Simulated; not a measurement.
ILi, vertical and adiabatic energies of changing the electron count

Program: an electronic-structure code, Python API.

The cells in order, each with its output:

In [1]:
```python
import itertools

import dft as az
from ase.data import atomic_numbers, covalent_radii
import numpy as np
```

In [2]:
```python
geometry_ang = [
    ("Li", (0.0, 0.0, 0.0)),
    ("I", (0.0, 0.0, 2.595)),
]
ili = az.Crystal.molecule()
for symbol, xyz in geometry_ang:
    ili = ili.atom(symbol, xyz)

model = (
    ili.calculation()
    .basis(gaussian="def2-SVP")
    .functional("pbe0")
)
symbols = [site.symbol for site in ili.cartesian_sites]
start = np.array([site.position_ang for site in ili.cartesian_sites], dtype=float)
summary = model.relax(force_tolerance=0.01).run(threads=1, pin="off").report
end = np.array(summary["positions_ang"])
```

In [3]:
```python
minimum = az.Crystal.molecule()
for symbol, place in zip(symbols, end):
    minimum = minimum.atom(symbol, place.tolist())
ion = (
    minimum.calculation()
    .basis(gaussian="def2-SVP")
    .functional("pbe0")
    .charge(1)
    .spin("collinear", total=1)
)
vertical = ion.run(threads=1, pin="off").report
settled = ion.relax(force_tolerance=0.01, max_steps=80).run(threads=1, pin="off").report
print(f"vertical ionisation energy   {vertical['free_energy_ev'] - summary['free_energy_ev']:.3f} eV")
print(f"adiabatic, no zero point     {settled['free_energy_ev'] - summary['free_energy_ev']:.3f} eV")
print(f"relaxation energy of the ion {vertical['free_energy_ev'] - settled['free_energy_ev']:.3f} eV")
ionised = np.array(settled["positions_ang"])
# pairs closer than 1.2 times the sum of covalent radii, before or after
radius = [covalent_radii[atomic_numbers[s]] for s in symbols]
span = lambda where, i, j: np.linalg.norm(where[i] - where[j])
bonded = [(i, j) for i, j in itertools.combinations(range(len(symbols)), 2) if min(span(end, i, j), span(ionised, i, j)) < 1.2 * (radius[i] + radius[j])]
print("pair        before    after (A)")
for i, j in bonded:
    print(f"{symbols[i]}{i}-{symbols[j]}{j}".ljust(10), f"{span(end, i, j):8.4f} {span(ionised, i, j):8.4f}")
```
```text
vertical ionisation energy   8.713 eV
adiabatic, no zero point     8.526 eV
relaxation energy of the ion 0.187 eV
pair        before    after (A)
Li0-I1       2.3848   2.7386
```

The energies are electronic: no zero-point or thermal terms, and the basis set is short of its limit. The product may relax into another structure. The relaxation finds the nearest minimum, so the adiabatic value is an upper bound. def2 sets replace the cores of elements past krypton by effective core potentials. The whole script took 7.4 s on 1 thread of Intel(R) Xeon(R) 6975P-C (Granite Rapids), on a shared host, peak memory 0.2 GiB.

(Lines on the test bed's own set-up are left out of the output.)
